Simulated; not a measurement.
**HgSe: how the settings move a single-point run**

Aim: see which settings change the result for HgSe, by how much, and at what cost.

Method: reference: DFT, PBE, plane waves, PAW.

3 further runs of the same task are left out: 3 that didn't finish.

## 1. The starting structure

It takes space group F-43m (No. 216, cubic). The conventional cell has a = 6.185 Å, b = 6.185 Å, c = 6.185 Å, α = 90.00°, β = 90.00°, γ = 90.00°. Hg (site symmetry -43m) has 4 Se at 2.68 Å as nearest neighbours. Around Se (site symmetry -43m) lie 4 Hg at 2.68 Å.

Structure file:

```cif
data_structure
_symmetry_space_group_name_H-M 'P 1'
_symmetry_Int_Tables_number 1
_cell_length_a 4.3737
_cell_length_b 4.3737
_cell_length_c 4.3737
_cell_angle_alpha 60.000
_cell_angle_beta 60.000
_cell_angle_gamma 60.000
_cell_volume 59.16
loop_
_atom_site_label
_atom_site_type_symbol
_atom_site_fract_x
_atom_site_fract_y
_atom_site_fract_z
_atom_site_occupancy
Hg1 Hg 0.00000 0.00000 0.00000 1
Se1 Se 0.25000 0.25000 0.25000 1
```

## 2. Baseline

Input file input.yaml:

```yaml
crystal:
  lattice:
    - [0.0, 3.092665094, 3.092665094]
    - [3.092665094, 0.0, 3.092665094]
    - [3.092665094, 3.092665094, 0.0]
  atoms:
    - { symbol: Hg, position: [0.0, 0.0, 0.0] }
    - { symbol: Se, position: [0.25, 0.25, 0.25] }
kpoints:
  mp_grid: { grid: [6, 6, 6] }
hamiltonian:
  xc: pbe
scf:
  occupations: { method: fermi_dirac, width: 0.02 }
  n_extra_bands: 4
output:
  forces: true
  stress: true
  eigenvalues: true
  write_density: true
  write_potential: true
  elf: true
  volumetric_format: npy
```

On the command line:

```
dft run input.yaml --threads 4 --pin off --max-ram 3686MiB --backend cpu --events-out ev --progress --plain --runs-dir out
```

Standard output:

```text
Warning: RAYON_NUM_THREADS=4 ignored (pool sized by the plan → 4); use --threads N
scf.n_extra_bands = 4 over 18 filled bands (N_el = 36.0): the run solves 22 bands
Engine: dft, aarch64-unknown-linux-gnu
Pseudopotentials: kind: paw
Pseudopotential: Hg, paw, valence charge 20, recommended cutoff 420 eV (normal), Hg.paw
Pseudopotential: Se, paw, valence charge 16, recommended cutoff 420 eV (normal), Se.paw
Functional definition: PBE
  parameter kappa = 0.804
  parameter beta = 0.06672455060314922
  exchange = pbe_x(kappa = kappa, mu = beta*pi^2/3)
  correlation = pbe_c(beta = beta)
Crystal: 2 atoms, lattice volume = 59.160 Å³
Basis set: ecut = 420 eV, 1139 PW (Γ), exchange–correlation on 60×60×60 points (8 copies of the dense FFT grid, shifted against one another)
Bands: 22, of which v1, the nominal top of the filled ones, is band 18 counted from 1 (17 counted from 0)
Symmetry: 24 space group operations
Space group: F-43m (ITA 216), of the structure as read, at distance tolerance 3.9e-5 Å
k-points: 16 of 216 (time reversal used)
Non-local potential: Hg, projectors of the file, l = 0: 3, l = 1: 2, l = 2: 2, l = 3: 1
Non-local potential: Se, projectors of the file, l = 0: 2, l = 1: 2, l = 2: 3, l = 3: 1
PAW form: soft (Blöchl's): semilocal exchange-correlation on the pseudo side does not see the compensation charge
PAW one-centre angular grid: Hg, 590 points (default); XC on 64 Gauss nodes
PAW one-centre angular grid: Se, 590 points (default); XC on 64 Gauss nodes
Initial density: superposition of atomic densities (neutral atoms: chi_scale 0, normalization atom), corrected by the library's trained network
Initial wavefunctions: pseudopotential atomic-orbital guess
Functional: x = pbe(κ = 0.804, μ = 0.2195149727645171), c = pbe(β = 0.06672455060314922)
SCF iter   1: F=—  HF=-19282.940596 eV  |F-HF|=—  |Δ(HF+E_count)|=         —  Δρ=1.22e-3  dr2=1.58e-3  ethr=1.77e-3  ⟨swp⟩=6.1  Hψ=1541  notcnv=0
preconditioner: auto → none  [insulator: Δε(μ)=0.781 eV  Ē_g=11.073 eV  σ=0.020 eV  W_gap=0.66  n_scr=14 (ndim 8)  ℏωp=20.5 eV  f_vac=0.209  D(μ)=0.31/eV (n_scr^D=0)  ε∞_Penn≈4.4]
SCF iter   2: F=—  HF=-19282.941302 eV  |F-HF|=—  |Δ(HF+E_count)|=   7.06e-4  Δρ=5.05e-4  dr2=1.68e-4  ethr=4.39e-6  ⟨swp⟩=2.0  Hψ=688  notcnv=0
SCF iter   3: F=—  HF=-19282.941351 eV  |F-HF|=—  |Δ(HF+E_count)|=   4.82e-5  Δρ=2.34e-4  dr2=3.25e-5  ethr=4.68e-7  ⟨swp⟩=2.6  Hψ=609  notcnv=0
SCF iter   4: F=—  HF=-19282.941398 eV  |F-HF|=—  |Δ(HF+E_count)|=   4.71e-5  Δρ=1.01e-4  dr2=7.42e-6  ethr=9.03e-8  ⟨swp⟩=2.0  Hψ=475  notcnv=0
SCF iter   5: F=—  HF=-19282.941409 eV  |F-HF|=—  |Δ(HF+E_count)|=   1.17e-5  Δρ=2.24e-5  dr2=3.28e-7  ethr=2.06e-8  ⟨swp⟩=2.0  Hψ=497  notcnv=0
SCF iter   6: F=-19282.941410 eV  HF=-19282.941410 eV  |F-HF|=4.72e-8  |Δ(HF+E_count)|=   8.05e-7  Δρ=7.13e-6  dr2=2.26e-8  ethr=2.78e-10  ⟨swp⟩=9.9  Hψ=2394  notcnv=0
SCF 1 converged in 6 iterations: F = -19282.941410 eV  dr2 = 2.26e-8
SCF converged after 6 iterations
Free energy (F): -19282.941410 eV
Harris-Foulkes:  -19282.941410 eV  (|F-HF|=4.72e-8)
Internal energy: -19282.941056 eV  (E = F + TS)
E sigma→0 (E₀):  -19282.941233 eV
Entropy (-TS):   -0.000354 eV (-0.177 meV/atom)
Fermi energy:    8.059761 eV
--- Per-component energies (eV) ---
  E_band       = -892.943898
  E_kinetic    = 721.073803
  E_local      = -5896.992932  (includes V_loc(G=0)·N_el)
  E_nonlocal   = -522.352752
  E_hartree    = 2693.473148
  E_xc         = -323.917066
  E_vxc        = -359.523303  (∫ρ·V_xc dr)
  E_paw        = -11855.832036  (= ΣΔE_a)
  E_vpaw       = -222.095529  (= ΣTr[D̂ρ^β])
  E_aug_tail   = 0.000334  (compensation charges beyond the density's cutoff)
  E_ewald      = -4098.393555
  E_smearing   = -0.000354  (= −TS)
  E_closure    = 0.000000  (closes the sum)
  Σ components = -19282.941410   (vs F -19282.941410, Δ=0.00e0)
--- Forces (eV/Å), atoms counted from 1 ---
  atom   1  Hg     0.00000000     0.00000000     0.00000000
  atom   2  Se    -0.00000000    -0.00000000     0.00000000
  max |Σ_I F_I| component: 5.55e-17 eV/Å
--- Stress (GPa, compression-positive) ---
        1.723833      -0.000000      -0.000000
       -0.000000       1.723833       0.000000
       -0.000000       0.000000       1.723833
  P = ⅓ Tr σ = 1.7238 GPa (17.238 kbar)
--- Band table (eV; the first three rows and the last of 16) ---
  k-point 0: bands = ["-106.2354", "-54.7043", "-54.7043", "-54.7043", "-39.3047", "-39.3047", "-39.3047", "-39.3020", "-39.3020", "-5.0682", "1.1684", "1.1684", "1.1684", "1.8282", "1.8282", "7.0504", "8.0459", "8.0459", "8.0459", "13.6037", "13.6037", "13.6037"]
  k-point 1: bands = ["-106.2354", "-54.7044", "-54.7043", "-54.7043", "-39.3047", "-39.3047", "-39.3047", "-39.3020", "-39.3020", "-4.9664", "1.2145", "1.2145", "1.2293", "1.8263", "1.8263", "5.7909", "7.8060", "7.8060", "8.8345", "13.1914", "13.9308", "13.9308"]
  k-point 2: bands = ["-106.2354", "-54.7045", "-54.7044", "-54.7044", "-39.3048", "-39.3047", "-39.3047", "-39.3020", "-39.3020", "-4.7542", "1.2932", "1.2932", "1.5488", "1.8451", "1.8451", "4.0443", "7.3703", "7.3703", "9.1675", "13.9800", "14.2986", "14.2986"]
  k-point 15: bands = ["-106.2354", "-54.7046", "-54.7045", "-54.7044", "-39.3048", "-39.3047", "-39.3047", "-39.3020", "-39.3019", "-4.5019", "1.4186", "1.5411", "1.6849", "1.8623", "2.3141", "3.0834", "5.6643", "5.8533", "11.3143", "12.3303", "15.2110", "15.7751"]
```

Wall time 0.93 s (4 threads of Arm Neoverse V1, shared host); peak memory 0.34 GiB.

## 3. Changed: xc_grid 1

Edit input.yaml of step 2 so:

```diff
@@ -19,5 +19,3 @@
   eigenvalues: true
-  write_density: true
-  write_potential: true
-  elf: true
-  volumetric_format: npy
+basis:
+  xc_grid: 1
```

On the command line:

```
dft run input.yaml --threads 4 --pin off --max-ram 3686MiB --backend cpu --events-out ev --progress --plain --runs-dir out
```

Standard output:

```text
Warning: RAYON_NUM_THREADS=4 ignored (pool sized by the plan → 4); use --threads N
scf.n_extra_bands = 4 over 18 filled bands (N_el = 36.0): the run solves 22 bands
[... 9 set-up lines as earlier in the session ...]
Crystal: 2 atoms, lattice volume = 59.160 Å³
Basis set: ecut = 420 eV, 1139 PW (Γ)
Bands: 22, of which v1, the nominal top of the filled ones, is band 18 counted from 1 (17 counted from 0)
[... 2 set-up lines as earlier in the session ...]
k-points: 16 of 216 (time reversal used)
[... 8 set-up lines as earlier in the session ...]
SCF iter   1: F=—  HF=-19282.940596 eV  |F-HF|=—  |Δ(HF+E_count)|=         —  Δρ=1.22e-3  dr2=1.58e-3  ethr=1.77e-3  ⟨swp⟩=6.1  Hψ=1541  notcnv=0
preconditioner: auto → none  [insulator: Δε(μ)=0.781 eV  Ē_g=11.073 eV  σ=0.020 eV  W_gap=0.66  n_scr=14 (ndim 8)  ℏωp=20.5 eV  f_vac=0.209  D(μ)=0.31/eV (n_scr^D=0)  ε∞_Penn≈4.4]
SCF iter   2: F=—  HF=-19282.941300 eV  |F-HF|=—  |Δ(HF+E_count)|=   7.05e-4  Δρ=5.05e-4  dr2=1.68e-4  ethr=4.39e-6  ⟨swp⟩=2.0  Hψ=688  notcnv=0
SCF iter   3: F=—  HF=-19282.941350 eV  |F-HF|=—  |Δ(HF+E_count)|=   4.96e-5  Δρ=2.34e-4  dr2=3.25e-5  ethr=4.68e-7  ⟨swp⟩=2.6  Hψ=610  notcnv=0
SCF iter   4: F=—  HF=-19282.941396 eV  |F-HF|=—  |Δ(HF+E_count)|=   4.61e-5  Δρ=1.01e-4  dr2=7.42e-6  ethr=9.03e-8  ⟨swp⟩=2.0  Hψ=475  notcnv=0
SCF iter   5: F=—  HF=-19282.941408 eV  |F-HF|=—  |Δ(HF+E_count)|=   1.17e-5  Δρ=2.24e-5  dr2=3.28e-7  ethr=2.06e-8  ⟨swp⟩=2.0  Hψ=497  notcnv=0
SCF iter   6: F=-19282.941408 eV  HF=-19282.941408 eV  |F-HF|=4.72e-8  |Δ(HF+E_count)|=   8.05e-7  Δρ=7.13e-6  dr2=2.26e-8  ethr=2.78e-10  ⟨swp⟩=6.4  Hψ=1508  notcnv=0
SCF 1 converged in 6 iterations: F = -19282.941408 eV  dr2 = 2.26e-8
SCF converged after 6 iterations
Free energy (F): -19282.941408 eV
Harris-Foulkes:  -19282.941408 eV  (|F-HF|=4.72e-8)
Internal energy: -19282.941055 eV  (E = F + TS)
E sigma→0 (E₀):  -19282.941232 eV
Entropy (-TS):   -0.000354 eV (-0.177 meV/atom)
Fermi energy:    8.059762 eV
--- Per-component energies (eV) ---
  E_band       = -892.943892
  E_kinetic    = 721.073814
  E_local      = -5896.992979  (includes V_loc(G=0)·N_el)
  E_nonlocal   = -522.352738
  E_hartree    = 2693.473184
  E_xc         = -323.917069
  E_vxc        = -359.523320  (∫ρ·V_xc dr)
  E_paw        = -11855.832045  (= ΣΔE_a)
  E_vpaw       = -222.095552  (= ΣTr[D̂ρ^β])
  E_aug_tail   = 0.000334  (compensation charges beyond the density's cutoff)
  E_ewald      = -4098.393555
  E_smearing   = -0.000354  (= −TS)
  E_closure    = 0.000000  (closes the sum)
  Σ components = -19282.941408   (vs F -19282.941408, Δ=0.00e0)
--- Forces (eV/Å), atoms counted from 1 ---
  atom   1  Hg     0.00000000    -0.00000000     0.00000000
  atom   2  Se    -0.00000000    -0.00000000     0.00000000
  max |Σ_I F_I| component: 6.48e-17 eV/Å
--- Stress (GPa, compression-positive) ---
        1.723872      -0.000000      -0.000000
       -0.000000       1.723872       0.000000
       -0.000000       0.000000       1.723872
  P = ⅓ Tr σ = 1.7239 GPa (17.239 kbar)
--- Band table (eV; the first three rows and the last of 16) ---
  k-point 0: bands = ["-106.2354", "-54.7043", "-54.7043", "-54.7043", "-39.3047", "-39.3047", "-39.3047", "-39.3020", "-39.3020", "-5.0682", "1.1684", "1.1684", "1.1684", "1.8282", "1.8282", "7.0504", "8.0459", "8.0459", "8.0459", "13.6037", "13.6037", "13.6037"]
  k-point 1: bands = ["-106.2354", "-54.7044", "-54.7043", "-54.7043", "-39.3047", "-39.3047", "-39.3047", "-39.3020", "-39.3020", "-4.9664", "1.2145", "1.2145", "1.2293", "1.8263", "1.8263", "5.7909", "7.8060", "7.8060", "8.8345", "13.1914", "13.9308", "13.9308"]
  k-point 2: bands = ["-106.2354", "-54.7045", "-54.7044", "-54.7044", "-39.3048", "-39.3047", "-39.3047", "-39.3020", "-39.3020", "-4.7542", "1.2932", "1.2932", "1.5488", "1.8451", "1.8451", "4.0443", "7.3703", "7.3703", "9.1675", "13.9800", "14.2986", "14.2986"]
  k-point 15: bands = ["-106.2354", "-54.7046", "-54.7045", "-54.7044", "-39.3048", "-39.3047", "-39.3047", "-39.3020", "-39.3019", "-4.5019", "1.4186", "1.5411", "1.6849", "1.8623", "2.3141", "3.0834", "5.6643", "5.8533", "11.3143", "12.3303", "15.2110", "15.7751"]
```

Wall time 0.74 s (4 threads of Arm Neoverse V1, shared host); peak memory 0.33 GiB.

Changing the numerical grids leaves the energy as it was (0.0 meV/atom).

## 4. Variant: ecutwfc 250

Edit input.yaml of step 2 so:

```diff
@@ -19,5 +19,3 @@
   eigenvalues: true
-  write_density: true
-  write_potential: true
-  elf: true
-  volumetric_format: npy
+basis:
+  ecutwfc: 250
```

On the command line:

```
dft run input.yaml --threads 4 --pin off --max-ram 3686MiB --backend cpu --events-out ev --progress --plain --runs-dir out
```

Standard output:

```text
Warning: basis.ecutwfc = 250 eV is below the records' recommended 420 eV, and the density's cutoff is lower with it unless basis.ecutrho_ratio is high enough to keep the records' density cutoff: compare with a run at a higher cutoff
Warning: RAYON_NUM_THREADS=4 ignored (pool sized by the plan → 4); use --threads N
scf.n_extra_bands = 4 over 18 filled bands (N_el = 36.0): the run solves 22 bands
[... 9 set-up lines as earlier in the session ...]
Crystal: 2 atoms, lattice volume = 59.160 Å³
Basis set: ecut = 250 eV, 531 PW (Γ), exchange–correlation on 48×48×48 points (8 copies of the dense FFT grid, shifted against one another)
Bands: 22, of which v1, the nominal top of the filled ones, is band 18 counted from 1 (17 counted from 0)
[... 2 set-up lines as earlier in the session ...]
k-points: 16 of 216 (time reversal used)
[... 8 set-up lines as earlier in the session ...]
SCF iter   1: F=—  HF=-19281.178915 eV  |F-HF|=—  |Δ(HF+E_count)|=         —  Δρ=2.14e-2  dr2=1.13e-1  ethr=1.77e-3  ⟨swp⟩=6.0  Hψ=1468  notcnv=0
preconditioner: auto → none  [insulator: Δε(μ)=0.767 eV  Ē_g=11.073 eV  σ=0.020 eV  W_gap=0.67  n_scr=14 (ndim 8)  ℏωp=20.5 eV  f_vac=0.216  D(μ)=0.31/eV (n_scr^D=0)  ε∞_Penn≈4.4]
SCF iter   2: F=—  HF=-19281.090745 eV  |F-HF|=—  |Δ(HF+E_count)|=   8.82e-2  Δρ=7.17e-3  dr2=1.42e-2  ethr=3.13e-4  ⟨swp⟩=2.1  Hψ=829  notcnv=0
SCF iter   3: F=—  HF=-19281.086802 eV  |F-HF|=—  |Δ(HF+E_count)|=   3.94e-3  Δρ=3.11e-3  dr2=2.46e-3  ethr=3.93e-5  ⟨swp⟩=2.6  Hψ=622  notcnv=0
SCF iter   4: F=—  HF=-19281.086593 eV  |F-HF|=—  |Δ(HF+E_count)|=   2.09e-4  Δρ=8.55e-4  dr2=4.40e-4  ethr=6.82e-6  ⟨swp⟩=2.2  Hψ=699  notcnv=0
SCF iter   5: F=—  HF=-19281.086515 eV  |F-HF|=—  |Δ(HF+E_count)|=   7.76e-5  Δρ=2.48e-4  dr2=1.87e-5  ethr=1.22e-6  ⟨swp⟩=2.0  Hψ=451  notcnv=0
SCF iter   6: F=—  HF=-19281.086535 eV  |F-HF|=—  |Δ(HF+E_count)|=   1.91e-5  Δρ=1.88e-5  dr2=1.40e-7  ethr=5.19e-8  ⟨swp⟩=3.0  Hψ=592  notcnv=0
SCF iter   7: F=-19281.086535 eV  HF=-19281.086535 eV  |F-HF|=4.27e-9  |Δ(HF+E_count)|=   1.00e-7  Δρ=2.70e-6  dr2=2.90e-9  ethr=2.78e-10  ⟨swp⟩=5.0  Hψ=1317  notcnv=0
SCF 1 converged in 7 iterations: F = -19281.086535 eV  dr2 = 2.90e-9
SCF converged after 7 iterations
Free energy (F): -19281.086535 eV
Harris-Foulkes:  -19281.086535 eV  (|F-HF|=4.27e-9)
Internal energy: -19281.086181 eV  (E = F + TS)
E sigma→0 (E₀):  -19281.086358 eV
Entropy (-TS):   -0.000354 eV (-0.177 meV/atom)
Fermi energy:    8.026521 eV
--- Per-component energies (eV) ---
  E_band       = -906.830476
  E_kinetic    = 730.148836
  E_local      = -5894.746028  (includes V_loc(G=0)·N_el)
  E_nonlocal   = -521.018324
  E_hartree    = 2690.810103
  E_xc         = -325.930903
  E_vxc        = -362.100712  (∫ρ·V_xc dr)
  E_paw        = -11861.947416  (= ΣΔE_a)
  E_vpaw       = -240.725608  (= ΣTr[D̂ρ^β])
  E_aug_tail   = -0.008892  (compensation charges beyond the density's cutoff)
  E_ewald      = -4098.393555
  E_smearing   = -0.000354  (= −TS)
  E_closure    = 0.000000  (closes the sum)
  Σ components = -19281.086535   (vs F -19281.086535, Δ=0.00e0)
--- Forces (eV/Å), atoms counted from 1 ---
  atom   1  Hg     0.00000000    -0.00000000    -0.00000000
  atom   2  Se    -0.00000000     0.00000000    -0.00000000
  max |Σ_I F_I| component: 6.48e-17 eV/Å
--- Stress (GPa, compression-positive) ---
        1.965074      -0.000000      -0.000000
       -0.000000       1.965074       0.000000
       -0.000000       0.000000       1.965074
  P = ⅓ Tr σ = 1.9651 GPa (19.651 kbar)
--- Band table (eV; the first three rows and the last of 16) ---
  k-point 0: bands = ["-106.9554", "-55.2111", "-55.2111", "-55.2111", "-40.1245", "-40.1245", "-40.1245", "-40.1141", "-40.1141", "-5.0822", "1.0417", "1.0417", "1.0417", "1.6957", "1.6957", "7.0262", "8.0127", "8.0127", "8.0127", "13.7170", "13.7170", "13.7170"]
  k-point 1: bands = ["-106.9557", "-55.2169", "-55.2112", "-55.2112", "-40.1337", "-40.1238", "-40.1238", "-40.1194", "-40.1194", "-4.9817", "1.0890", "1.0896", "1.0896", "1.6823", "1.6823", "5.7524", "7.7815", "7.7815", "8.8183", "13.2398", "14.0393", "14.0393"]
  k-point 2: bands = ["-106.9528", "-55.2084", "-55.2084", "-55.1946", "-40.1225", "-40.1225", "-40.1131", "-40.1131", "-40.1113", "-4.7702", "1.1747", "1.1747", "1.4629", "1.7190", "1.7190", "4.0198", "7.3560", "7.3560", "9.1702", "13.9956", "14.3973", "14.3973"]
  k-point 15: bands = ["-106.9519", "-55.2028", "-55.1961", "-55.1944", "-40.1167", "-40.1148", "-40.1090", "-40.1088", "-40.1026", "-4.5186", "1.3295", "1.4284", "1.5886", "1.7571", "2.1865", "3.0719", "5.6793", "5.8544", "11.3080", "12.3600", "15.2810", "15.8015"]
```

It took 0.56 s on 4 threads of Arm Neoverse V1, shared host; peak memory 0.29 GiB.

Changing the cutoff moves the energy by +927.4 meV/atom. The lower cutoff gives the higher energy: the smaller basis describes the state less well. The log warns that the cutoff is under what these potentials recommend, so the shift is basis error.

## 5. Variant: occupations.method tetrahedron, width left out

Edit input.yaml of step 2 so:

```diff
@@ -13,3 +13,3 @@
 scf:
-  occupations: { method: fermi_dirac, width: 0.02 }
+  occupations: { method: tetrahedron }
   n_extra_bands: 4
@@ -19,5 +19 @@
   eigenvalues: true
-  write_density: true
-  write_potential: true
-  elf: true
-  volumetric_format: npy
```

On the command line:

```
dft run input.yaml --threads 4 --pin off --max-ram 3686MiB --backend cpu --events-out ev --progress --plain --runs-dir out
```

Standard output:

```text
Warning: output.forces, output.stress, relax.cell or npt_langevin: where a Kohn–Sham band that disperses or a degenerate level is filled in part under the method tetrahedron, the forces or the stress that this run publishes need not agree with its energy (scf.occupations.method in the input reference, under Limitations); prefer a smearing scheme for the forces or the stress
Warning: RAYON_NUM_THREADS=4 ignored (pool sized by the plan → 4); use --threads N
scf.n_extra_bands = 4 over 18 filled bands (N_el = 36.0): the run solves 22 bands
[... 9 set-up lines as earlier in the session ...]
Crystal: 2 atoms, lattice volume = 59.160 Å³
Basis set: ecut = 420 eV, 1139 PW (Γ), exchange–correlation on 60×60×60 points (8 copies of the dense FFT grid, shifted against one another)
Bands: 22, of which v1, the nominal top of the filled ones, is band 18 counted from 1 (17 counted from 0)
[... 2 set-up lines as earlier in the session ...]
k-points: 16 of 216 (time reversal used)
[... 8 set-up lines as earlier in the session ...]
SCF iter   1: F=—  HF=-19282.940243 eV  |F-HF|=—  |Δ(HF+E_count)|=         —  Δρ=1.22e-3  dr2=1.58e-3  ethr=1.77e-3  ⟨swp⟩=6.1  Hψ=1544  notcnv=0
preconditioner: auto → none  [metal: no gap  n_scr=14 (ndim 8)  ℏωp=20.5 eV  f_vac=0.209  sad-step TF]
SCF iter   2: F=—  HF=-19282.940921 eV  |F-HF|=—  |Δ(HF+E_count)|=   6.78e-4  Δρ=7.24e-4  dr2=5.85e-4  ethr=4.39e-6  ⟨swp⟩=2.4  Hψ=695  notcnv=0
SCF iter   3: F=—  HF=-19282.941047 eV  |F-HF|=—  |Δ(HF+E_count)|=   1.27e-4  Δρ=3.19e-4  dr2=4.67e-5  ethr=1.62e-6  ⟨swp⟩=2.5  Hψ=569  notcnv=0
SCF iter   4: F=—  HF=-19282.941052 eV  |F-HF|=—  |Δ(HF+E_count)|=   4.94e-6  Δρ=9.52e-5  dr2=5.46e-6  ethr=1.30e-7  ⟨swp⟩=2.8  Hψ=706  notcnv=0
SCF iter   5: F=—  HF=-19282.941057 eV  |F-HF|=—  |Δ(HF+E_count)|=   4.57e-6  Δρ=4.75e-5  dr2=1.72e-6  ethr=1.52e-8  ⟨swp⟩=4.0  Hψ=742  notcnv=0
SCF iter   6: F=-19282.941057 eV  HF=-19282.941057 eV  |F-HF|=8.15e-9  |Δ(HF+E_count)|=   3.48e-7  Δρ=5.63e-6  dr2=1.11e-8  ethr=2.78e-10  ⟨swp⟩=3.0  Hψ=1652  notcnv=0
SCF 1 converged in 6 iterations: F = -19282.941057 eV  dr2 = 1.11e-8
SCF converged after 6 iterations
Stability not checked: this state was not tested for a lower state beside it, because cold or Methfessel-Paxton smearing, or corrected tetrahedra, fill the levels in a way that the test cannot read (fill_not_monotonic; see scf.lower_state_search)
Free energy (F): -19282.941057 eV
Harris-Foulkes:  -19282.941057 eV  (|F-HF|=8.15e-9)
Internal energy: -19282.941057 eV  (E = F + TS)
E sigma→0 (E₀):  -19282.941057 eV
Fermi energy:    8.045839 eV
--- Per-component energies (eV) ---
  E_band       = -892.942600
  E_kinetic    = 721.073477
  E_local      = -5896.989321  (includes V_loc(G=0)·N_el)
  E_nonlocal   = -522.352618
  E_hartree    = 2693.470114
  E_xc         = -323.917077
  E_vxc        = -359.523341  (∫ρ·V_xc dr)
  E_paw        = -11855.832410  (= ΣΔE_a)
  E_vpaw       = -222.094630  (= ΣTr[D̂ρ^β])
  E_aug_tail   = 0.000334  (compensation charges beyond the density's cutoff)
  E_ewald      = -4098.393555
  E_smearing   = -0.000000  (= −TS)
  E_closure    = 0.000000  (closes the sum)
  Σ components = -19282.941057   (vs F -19282.941057, Δ=0.00e0)
--- Forces (eV/Å), atoms counted from 1 ---
  atom   1  Hg     0.00000000    -0.00000000     0.00000000
  atom   2  Se    -0.00000000     0.00000000     0.00000000
  max |Σ_I F_I| component: 2.78e-17 eV/Å
--- Stress (GPa, compression-positive) ---
        1.723850       0.000000      -0.000000
        0.000000       1.723850       0.000000
        0.000000       0.000000       1.723850
  P = ⅓ Tr σ = 1.7239 GPa (17.239 kbar)
--- Band table (eV; the first three rows and the last of 16) ---
  k-point 0: bands = ["-106.2354", "-54.7043", "-54.7043", "-54.7043", "-39.3045", "-39.3045", "-39.3045", "-39.3018", "-39.3018", "-5.0682", "1.1684", "1.1684", "1.1684", "1.8282", "1.8282", "7.0504", "8.0459", "8.0459", "8.0459", "13.6036", "13.6036", "13.6036"]
  k-point 1: bands = ["-106.2354", "-54.7043", "-54.7043", "-54.7043", "-39.3046", "-39.3045", "-39.3045", "-39.3018", "-39.3018", "-4.9665", "1.2144", "1.2144", "1.2293", "1.8262", "1.8262", "5.7908", "7.8060", "7.8060", "8.8344", "13.1913", "13.9308", "13.9308"]
  k-point 2: bands = ["-106.2354", "-54.7045", "-54.7043", "-54.7043", "-39.3046", "-39.3045", "-39.3045", "-39.3018", "-39.3018", "-4.7543", "1.2932", "1.2932", "1.5487", "1.8451", "1.8451", "4.0443", "7.3703", "7.3703", "9.1674", "13.9798", "14.2985", "14.2985"]
  k-point 15: bands = ["-106.2354", "-54.7045", "-54.7045", "-54.7044", "-39.3047", "-39.3046", "-39.3045", "-39.3018", "-39.3018", "-4.5020", "1.4186", "1.5410", "1.6848", "1.8622", "2.3141", "3.0834", "5.6643", "5.8532", "11.3143", "12.3301", "15.2109", "15.7749"]
```

Run time: 0.72 s. Hardware: 4 threads of Arm Neoverse V1, shared host; peak memory 0.33 GiB.

Changing the smearing leaves the energy as it was (+0.1 meV/atom).

(Part 1 of 2 ends here.)
